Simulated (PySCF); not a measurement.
**BGeSiH4F (SMILES F[SiH]1[BH][GeH2]1) at 6 levels**

Wanted: a comparison of 6 runs (HF/STO-3G, HF/3-21G, HF/cc-pVTZ, B3LYP/6-31G*, PBE0/def2-SVP, TPSS/def2-TZVP) of BGeSiH4F. Input form: a Python script.

The results are computed with PySCF 2.14.0.

## 1. The structure to begin with

BGeSiH4F: 8 atoms, total charge 0, spin state singlet. SMILES: `F[SiH]1[BH][GeH2]1`. The shape is that of a PBE0-D4/def2-TZVP optimisation.

Bond lengths: F1–Si2 1.593 Å, Si2–B3 1.853 Å, B3–Ge4 1.921 Å, Si2–H5 1.480 Å, B3–H6 1.187 Å, Ge4–H7 1.537 Å, Ge4–H8 1.538 Å. Angles: F1–Si2–B3 128.9°, Si2–B3–Ge4 100.3°, F1–Si2–H5 105.5°, B3–Si2–H5 125.6°, Si2–B3–H6 133.1°, Ge4–B3–H6 126.6°, B3–Ge4–H7 123.7°, B3–Ge4–H8 127.8°, H7–Ge4–H8 108.5°. A long bond or contact: Si2–Ge4 2.898 Å.

## 2. Energy and forces at HF/STO-3G (run 1)

File calc.py:

```python
from pyscf import gto, scf

system = gto.M(
    atom='''
F     -5.295391    -0.183303     1.970228
Si    -2.370095    -0.287427     1.265361
B     -0.756079     0.887604    -1.612314
Ge     2.677742    -0.004346    -0.839983
H     -1.126277    -1.550520     3.429097
H     -1.485514     1.916371    -3.466514
H      3.483521    -1.339627     1.610992
H      5.046136     0.453156    -2.462502
''',
    basis='sto-3g',
    spin=0,
    unit='bohr',
    max_memory=1860,
    verbose=4,
)

mf = scf.RHF(system)
mf.conv_tol = 1e-10
mf.kernel()
if not mf.converged:
    mf = mf.newton().run(mf.mo_coeff, mf.mo_occ)

e_final = mf.e_tot
print('E(%s) = %.9f' % ('HF', e_final))
grad = mf.nuc_grad_method().kernel()
dip = mf.dip_moment()
pop, q = mf.mulliken_pop()
```

Launch:

```
$ OMP_NUM_THREADS=1 python calc.py
```

The program printed:

```text
PySCF version 2.14.0

[... 64 lines left out ...]
converged SCF energy = -2461.995721027
[... 12 lines left out ...]
Dipole moment(X, Y, Z, Debye):  0.36837, -0.86680,  1.64457
[... 50 lines left out ...]
charge of    7H =     -0.12686
```

Run time: 3 s. Hardware: 1 thread of Intel Xeon at 2.70GHz, shared host; peak memory 0.12 GiB.

## 3. Energy and gradient at HF/3-21G (run 2)

File input.py:

```python
from pyscf import gto, scf

mol = gto.M(
    atom=[
    ('F', (-2.802200, -0.097000, 1.042600)),
    ('Si', (-1.254200, -0.152100, 0.669600)),
    ('B', (-0.400100, 0.469700, -0.853200)),
    ('Ge', (1.417000, -0.002300, -0.444500)),
    ('H', (-0.596000, -0.820500, 1.814600)),
    ('H', (-0.786100, 1.014100, -1.834400)),
    ('H', (1.843400, -0.708900, 0.852500)),
    ('H', (2.670300, 0.239800, -1.303100)),
],
    basis='3-21g',
    verbose=4,
    max_memory=1860,
    charge=0,
)

mf = scf.RHF(mol)
mf.conv_tol = 1e-10
mf.kernel()
if not mf.converged:
    mf = mf.newton().run(mf.mo_coeff, mf.mo_occ)

etot = mf.e_tot
print('E = %.10f Eh' % etot)
grad = mf.nuc_grad_method().kernel()
mf.analyze()
```

Launch:

```
$ OMP_NUM_THREADS=1 python input.py
```

The program printed:

```text
PySCF version 2.14.0

[... 88 lines left out ...]
MO #1   energy= -402.704253557093  occ= 2
[... 11 lines left out ...]
MO #13  energy= -5.11006363681298  occ= 2
[... 11 lines left out ...]
MO #25  energy= -0.663224346213695 occ= 2
[... 11 lines left out ...]
MO #37  energy= 0.195084679309757  occ= 0
[... 11 lines left out ...]
MO #49  energy= 0.703056874176335  occ= 0
[... 11 lines left out ...]
MO #61  energy= 3.79313511045463   occ= 0
[... 72 lines left out ...]
Dipole moment(X, Y, Z, Debye):  2.11681, -0.82591,  1.01904
```

Run time: 3.3 s. Hardware: 1 thread of Intel Xeon at 2.70GHz, shared host; peak memory 0.13 GiB.

Runs 3 to 4 aren't shown in full; the table further down has their settings and results.

## 4. Energy and gradient at PBE0/def2-SVP (run 5)

File input.py:

```python
import pyscf.grad
from pyscf import gto, dft

molecule = gto.M(
    atom='''
F   -2.802200  -0.097000   1.042600
Si  -1.254200  -0.152100   0.669600
B   -0.400100   0.469700  -0.853200
Ge   1.417000  -0.002300  -0.444500
H   -0.596000  -0.820500   1.814600
H   -0.786100   1.014100  -1.834400
H    1.843400  -0.708900   0.852500
H    2.670300   0.239800  -1.303100
''',
    basis='def2-svp',
    max_memory=1860,
    verbose=4,
)

mf = dft.RKS(molecule)
mf.xc = 'pbe0'
mf.grids.level = 5
mf.conv_tol = 1e-10
mf.kernel()
if not mf.converged:
    mf = mf.newton().run(mf.mo_coeff, mf.mo_occ)

e_final = mf.e_tot
print('Final energy', e_final)
grad = mf.Gradients().kernel()
dip = mf.dip_moment()
pop, q = mf.mulliken_pop()
```

Launch:

```
$ OMP_NUM_THREADS=1 python input.py
```

The program printed:

```text
PySCF version 2.14.0

[... 77 lines left out ...]
converged SCF energy = -2492.61076744665
Final energy -2492.6107674466534
[... 12 lines left out ...]
Dipole moment(X, Y, Z, Debye):  1.40729, -0.62574,  0.83351
[... 107 lines left out ...]
charge of    7H =     -0.02349
```

It took 40 s on 1 thread of Intel Xeon at 2.70GHz, shared host; peak memory 0.97 GiB.

## 5. Energy and forces at TPSS/def2-TZVP (run 6)

File input.py:

```python
import pyscf.grad
from pyscf import gto, dft

system = gto.Mole()
system.atom = '''
F     -2.802200    -0.097000     1.042600
Si    -1.254200    -0.152100     0.669600
B     -0.400100     0.469700    -0.853200
Ge     1.417000    -0.002300    -0.444500
H     -0.596000    -0.820500     1.814600
H     -0.786100     1.014100    -1.834400
H      1.843400    -0.708900     0.852500
H      2.670300     0.239800    -1.303100
'''
system.max_memory = 1860
system.charge = 0
system.verbose = 4
system.basis = 'def2-tzvp'
system.spin = 0
system.build()

mf = dft.RKS(system)
mf.xc = 'tpss'
mf.conv_tol = 1e-10
mf.grids.level = 5
mf.kernel()
if not mf.converged:
    mf = mf.newton().run(mf.mo_coeff, mf.mo_occ)

energy = mf.e_tot
print('Final energy', energy)
grad = mf.Gradients().kernel()
mf.analyze()
```

Launch:

```
$ OMP_NUM_THREADS=1 python input.py
```

The program printed:

```text
PySCF version 2.14.0

[... 121 lines left out ...]
MO #16  energy= -3.5199359430332   occ= 2
[... 30 lines left out ...]
MO #47  energy= 0.181846336324047  occ= 0
[... 30 lines left out ...]
MO #78  energy= 0.877673501104566  occ= 0
[... 30 lines left out ...]
MO #109 energy= 1.76029234303296   occ= 0
[... 30 lines left out ...]
MO #140 energy= 2.8756912620363    occ= 0
[... 30 lines left out ...]
MO #171 energy= 56.8893060745991   occ= 0
[... 182 lines left out ...]
Dipole moment(X, Y, Z, Debye):  1.21310, -0.50992,  0.65855
```

Run time: 2.6 min. Hardware: 1 thread of Intel Xeon at 2.70GHz, shared host; peak memory 2.2 GiB.

## 6. The series

| run | level | integration grid | energy (Eh) | dipole moment (D) | HOMO energy (eV) | LUMO energy (eV) | wall time |
| --- | --- | --- | --- | --- | --- | --- | --- |
| 1 | HF/STO-3G | – | -2461.995721 | 1.90 | -4.30 | 4.39 | 3 s |
| 2 | HF/3-21G | – | -2478.471477 | 2.49 | -7.90 | 0.18 | 3.3 s |
| 3 | HF/cc-pVTZ | – | -2490.827407 | 1.95 | -7.88 | 0.43 | 2.1 min |
| 4 | B3LYP/6-31G* (spherical functions) | 5 | -2493.339900 | 1.47 | -6.14 | -2.56 | 42 s |
| 5 | PBE0/def2-SVP | 5 | -2492.610767 | 1.75 | -6.46 | -2.49 | 40 s |
| 6 | TPSS/def2-TZVP | 5 | -2493.666728 | 1.47 | -5.73 | -3.12 | 2.6 min |

## 7. Summary of results

| quantity | value |
| --- | --- |
| run 6: total energy | -2493.66673 Eh |
| run 6: dipole moment | 1.47 D |
| run 6: HOMO energy | -5.73 eV |
| run 6: LUMO energy | -3.12 eV |
| run 6: HOMO–LUMO gap | 2.61 eV |
| run 6: largest force on an atom | 0.532 eV/Å |

**Reading.** The dipole moment runs from 1.47 D (B3LYP/6-31G*) to 2.49 D (HF/3-21G). The two ends differ in method and basis. The HOMO–LUMO gap runs from 2.61 eV (TPSS/def2-TZVP) to 8.69 eV (HF/STO-3G). Totals of different functionals can't be ranked against each other. In run 1 the basis is minimal, so dipoles, gaps and forces are rough. All runs together took 6.2 min, the longest 2.6 min.
